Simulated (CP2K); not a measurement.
# BLYP-D3(BJ)/DZVP-MOLOPT-SR-GTH (core potential) run of WOF4 (SMILES O=[W](F)(F)(F)F)

What is the vertical singlet–triplet gap of WOF4 at BLYP-D3(BJ)/DZVP-MOLOPT-SR-GTH (core potential)? 

The results are computed with CP2K 2026.2.

3 further runs of the same task are left out: 2 that didn't finish, 1 set aside as unsound or not needed.

## (1) Starting point

WOF4 has 6 atoms, charge 0, and is taken as a singlet. As SMILES, `O=[W](F)(F)(F)F`. Geometry: relaxed at PBE0-D4/def2-TZVP.

Bond lengths: O1–W2 1.671 Å, W2–F3 1.848 Å, W2–F4 1.848 Å, W2–F5 1.848 Å, W2–F6 1.848 Å. Angles: O1–W2–F3 105.1°, O1–W2–F4 105.1°, O1–W2–F5 105.1°, O1–W2–F6 105.1°, F3–W2–F4 86.1°, F3–W2–F5 149.8°, F3–W2–F6 86.1°, F4–W2–F5 86.1°, F4–W2–F6 149.8°, F5–W2–F6 86.1°.

## (2) The energy at BLYP-D3(BJ)/DZVP-MOLOPT-SR-GTH (core potential)

gas.inp

```
&GLOBAL
    PROJECT gas
    RUN_TYPE ENERGY
    PRINT_LEVEL MEDIUM
&END GLOBAL

&FORCE_EVAL
    METHOD QUICKSTEP
    &DFT
        BASIS_SET_FILE_NAME BASIS_MOLOPT
        POTENTIAL_FILE_NAME GTH_POTENTIALS
        &QS
            METHOD GPW
            EPS_DEFAULT 1.0E-10
        &END QS
        ! real-space grids
        &MGRID
            CUTOFF 400
            REL_CUTOFF 50
            NGRIDS 4
        &END MGRID
        &POISSON
            PERIODIC NONE
            POISSON_SOLVER MULTIPOLE
        &END POISSON
        &SCF
            SCF_GUESS ATOMIC
            EPS_SCF 1.0E-06
            MAX_SCF 40
            &OT
                MINIMIZER DIIS
                PRECONDITIONER FULL_ALL
            &END OT
            &OUTER_SCF
                EPS_SCF 1.0E-06
                MAX_SCF 10
            &END OUTER_SCF
        &END SCF
        ! exchange and correlation
        &XC
            &XC_FUNCTIONAL BLYP
            &END XC_FUNCTIONAL
            &VDW_POTENTIAL
                POTENTIAL_TYPE PAIR_POTENTIAL
                &PAIR_POTENTIAL
                    TYPE DFTD3(BJ)
                    PARAMETER_FILE_NAME dftd3.dat
                    REFERENCE_FUNCTIONAL BLYP
                    R_CUTOFF 15
                &END PAIR_POTENTIAL
            &END VDW_POTENTIAL
        &END XC
        ! extra output
        &PRINT
            &MOMENTS
                PERIODIC F
                REFERENCE COM
                MAX_MOMENT 1
            &END MOMENTS
            &MO_CUBES
                NLUMO 1
                NHOMO -1
                WRITE_CUBE F
            &END MO_CUBES
            &HIRSHFELD OFF
            &END HIRSHFELD
        &END PRINT
    &END DFT
    ! atoms, cell and kinds
    &SUBSYS
        &CELL
            ABC 9.6 9.8 9.6
            PERIODIC NONE
        &END CELL
        &COORD
            O     -1.628740    -0.246930    -0.471180
            W     -0.040770    -0.006180    -0.011790
            F     -0.123740     1.167320     1.412930
            F      0.534690     1.440420    -1.006790
            F      0.958650    -1.040750    -1.171390
            F      0.299900    -1.313890     1.248240
        &END COORD
        &TOPOLOGY
            &CENTER_COORDINATES
            &END CENTER_COORDINATES
        &END TOPOLOGY
        &KIND O
            BASIS_SET DZVP-MOLOPT-SR-GTH-q6
            POTENTIAL GTH-BLYP-q6
        &END KIND
        &KIND W
            BASIS_SET DZVP-MOLOPT-SR-GTH-q14
            POTENTIAL GTH-BLYP-q14
        &END KIND
        &KIND F
            BASIS_SET DZVP-MOLOPT-SR-GTH-q7
            POTENTIAL GTH-BLYP-q7
        &END KIND
    &END SUBSYS
&END FORCE_EVAL
```

Started as:

```sh
$ OMP_NUM_THREADS=1 cp2k.psmp -i gas.inp -o gas.out
```

What it wrote:

```text
CP2K| version string:                                       CP2K version 2026.2
[...]
 GLOBAL| Method name                                                        CP2K
[...]
 GLOBAL| Run type                                                         ENERGY
[...]
 DFT| Spin restricted Kohn-Sham (RKS) calculation                            RKS
 DFT| Multiplicity                                                             1
[...]
 DFT| Charge                                                                   0
[...]
 FUNCTIONAL| BECKE88:
 FUNCTIONAL| LYP:
[...]
 QS| Method:                                                                 GPW
[...]
 QS| Density cutoff [a.u.]:                                                200.0
[...]
 QS| Relative density cutoff [a.u.]:                                        25.0
[...]
                             - Atoms:                                          6
[...]
                             - Spherical basis functions:                     91
[...]
 Number of electrons:                                                         48
[...]
     1 OT DIIS     0.15E+00    1.6     0.18453347      -177.0782358470 -1.77E+02
[...]
     6 OT DIIS     0.15E+00    1.6     0.00000054      -181.2444186555 -2.67E-10
  *** SCF run converged in     6 steps ***
[...]
  Overlap energy of the core charge distribution:               0.00000282634348
  Self energy of the core charge distribution:               -402.66996921103566
  Core Hamiltonian energy:                                    106.54834467310172
  Hartree energy:                                             144.55502993937515
  Exchange-correlation energy:                                -29.66876005176855
  Dispersion energy:                                           -0.00906683149278
  Total energy:                                              -181.24441865547666
[...]
                     Mulliken Population Analysis
 #  Atom  Element  Kind  Atomic population                           Net charge
       1     O        1          6.183797                             -0.183797
       2     W        2         12.629973                              1.370027
       3     F        3          7.295981                             -0.295981
       4     F        3          7.296466                             -0.296466
       5     F        3          7.297388                             -0.297388
       6     F        3          7.296395                             -0.296395
 # Total charge                             48.000000                  0.000000
[...]
  Dipole moment [Debye]
    X=  0.5192903E+00 Y=  0.8095523E-01 Z=  0.1512222E+00  Total=      0.5468860
[...]
 HOMO - LUMO gap [eV] :    5.276469
 ENERGY| Total FORCE_EVAL ( QS ) energy [hartree]           -181.244418655476665
[...]
```

Wall time 79 s (1 thread of Intel Xeon Platinum 8259CL at 2.50GHz (Skylake/Cascade Lake), shared host); peak memory 0.8 GiB.

## (3) The triplet

molecule.xyz

```xyz
6

O     -1.628740    -0.246930    -0.471180
W     -0.040770    -0.006180    -0.011790
F     -0.123740     1.167320     1.412930
F      0.534690     1.440420    -1.006790
F      0.958650    -1.040750    -1.171390
F      0.299900    -1.313890     1.248240
```

calc.inp

```
&FORCE_EVAL
   METHOD QS
   &DFT
      BASIS_SET_FILE_NAME BASIS_MOLOPT
      POTENTIAL_FILE_NAME GTH_POTENTIALS
      MULTIPLICITY 3
      UKS T
      # Quickstep
      &QS
         METHOD GPW
         EPS_DEFAULT 1.0E-10
      &END QS
      # real-space grids
      &MGRID
         CUTOFF 400
         REL_CUTOFF 50
         NGRIDS 4
      &END MGRID
      &POISSON
         PERIODIC NONE
         POISSON_SOLVER MULTIPOLE
      &END POISSON
      &SCF
         SCF_GUESS ATOMIC
         EPS_SCF 1.0E-05
         MAX_SCF 40
         &OT
            MINIMIZER CG
            PRECONDITIONER FULL_ALL
         &END OT
         &OUTER_SCF
            EPS_SCF 1.0E-05
            MAX_SCF 5
         &END OUTER_SCF
      &END SCF
      # functional
      &XC
         &XC_FUNCTIONAL BLYP
         &END XC_FUNCTIONAL
         &VDW_POTENTIAL
            POTENTIAL_TYPE PAIR_POTENTIAL
            &PAIR_POTENTIAL
               TYPE DFTD3(BJ)
               PARAMETER_FILE_NAME dftd3.dat
               REFERENCE_FUNCTIONAL BLYP
               R_CUTOFF 15
            &END PAIR_POTENTIAL
         &END VDW_POTENTIAL
      &END XC
      # extra output
      &PRINT
         &MOMENTS
            PERIODIC F
            REFERENCE COM
            MAX_MOMENT 1
         &END MOMENTS
         &MO_CUBES
            NLUMO 2
            NHOMO -1
            WRITE_CUBE F
         &END MO_CUBES
         &HIRSHFELD OFF
         &END HIRSHFELD
      &END PRINT
   &END DFT
   # atoms, cell and kinds
   &SUBSYS
      &CELL
         ABC 9.6 9.8 9.6
         PERIODIC NONE
      &END CELL
      &TOPOLOGY
         COORD_FILE_NAME molecule.xyz
         COORD_FILE_FORMAT XYZ
         &CENTER_COORDINATES
         &END CENTER_COORDINATES
      &END TOPOLOGY
      &KIND O
         BASIS_SET DZVP-MOLOPT-SR-GTH-q6
         POTENTIAL GTH-BLYP-q6
      &END KIND
      &KIND W
         BASIS_SET DZVP-MOLOPT-SR-GTH-q14
         POTENTIAL GTH-BLYP-q14
      &END KIND
      &KIND F
         BASIS_SET DZVP-MOLOPT-SR-GTH-q7
         POTENTIAL GTH-BLYP-q7
      &END KIND
   &END SUBSYS
&END FORCE_EVAL
&GLOBAL
   PROJECT calc
   RUN_TYPE ENERGY
   PRINT_LEVEL MEDIUM
&END GLOBAL
```

Started as:

```sh
$ OMP_NUM_THREADS=1 cp2k.psmp -i calc.inp -o calc.out
```

What it wrote:

```text
CP2K| version string:                                       CP2K version 2026.2
[...]
 GLOBAL| Method name                                                        CP2K
[...]
 GLOBAL| Run type                                                         ENERGY
[...]
 DFT| Spin unrestricted (spin-polarized) Kohn-Sham calculation               UKS
 DFT| Multiplicity                                                             3
[...]
 DFT| Charge                                                                   0
[...]
 FUNCTIONAL| BECKE88:
 FUNCTIONAL| LYP:
[...]
 QS| Method:                                                                 GPW
[...]
 QS| Density cutoff [a.u.]:                                                200.0
[...]
 QS| Relative density cutoff [a.u.]:                                        25.0
[...]
                             - Atoms:                                          6
[...]
                             - Spherical basis functions:                     91
[...]
 Number of electrons:                                                         25
[...]
     1 OT CG       0.15E+00    4.7     0.09007879      -176.8748953967 -1.77E+02
[...]
    32 OT CG       0.20E+00    3.8     0.00000830      -181.0431072788 -5.96E-08
  *** SCF run converged in    32 steps ***
[...]
  Overlap energy of the core charge distribution:               0.00000282634348
  Self energy of the core charge distribution:               -402.66996921103566
  Core Hamiltonian energy:                                    107.11085015001525
  Hartree energy:                                             144.25996352259287
  Exchange-correlation energy:                                -29.73488773526963
  Dispersion energy:                                           -0.00906683149278
  Total energy:                                              -181.04310727884649
[...]
                     Mulliken Population Analysis
 #  Atom  Element  Kind  Atomic population (alpha,beta) Net charge  Spin moment
       1     O        1         3.298896     2.825548    -0.124443     0.473348
       2     W        2         6.795364     5.965443     1.239193     0.829921
       3     F        3         3.730485     3.540262    -0.270746     0.190223
       4     F        3         3.721826     3.564710    -0.286537     0.157116
       5     F        3         3.723116     3.562630    -0.285746     0.160487
       6     F        3         3.730313     3.541408    -0.271721     0.188905
 # Total charge and spin       25.000000    23.000000     0.000000     2.000000
[...]
  Dipole moment [Debye]
    X= -0.1367524E+00 Y= -0.4006070E-01 Z=  0.1450532E+00  Total=      0.2033384
[...]
 HOMO - LUMO gap [eV] :    0.056557
 ENERGY| Total FORCE_EVAL ( QS ) energy [hartree]           -181.043107278846492
[...]
```

Wall time 6.2 min (1 thread of Intel Xeon Platinum 8259CL at 2.50GHz (Skylake/Cascade Lake), shared host); peak memory 1 GiB.

## (4) What came out

Level: BLYP-D3(BJ)/DZVP-MOLOPT-SR-GTH (core potential).

| quantity | value |
| --- | --- |
| singlet: total energy | -181.24442 Eh |
| singlet: dipole moment | 0.55 D |
| singlet: HOMO energy | -9.76 eV |
| singlet: LUMO energy | -4.48 eV |
| singlet: HOMO–LUMO gap | 5.28 eV |
| singlet: dispersion energy | -23.80 kJ/mol |
| triplet: total energy | -181.04311 Eh |
| triplet: dipole moment | 0.20 D |
| triplet: HOMO energy (highest over α and β) | -3.90 eV |
| triplet: dispersion energy | -23.80 kJ/mol |
| triplet: ⟨S²⟩ | 2.005 |
| vertical energy of the triplet above the singlet | 5.478 eV |

At this shape the triplet lies 5.48 eV (126 kcal/mol) above the singlet.
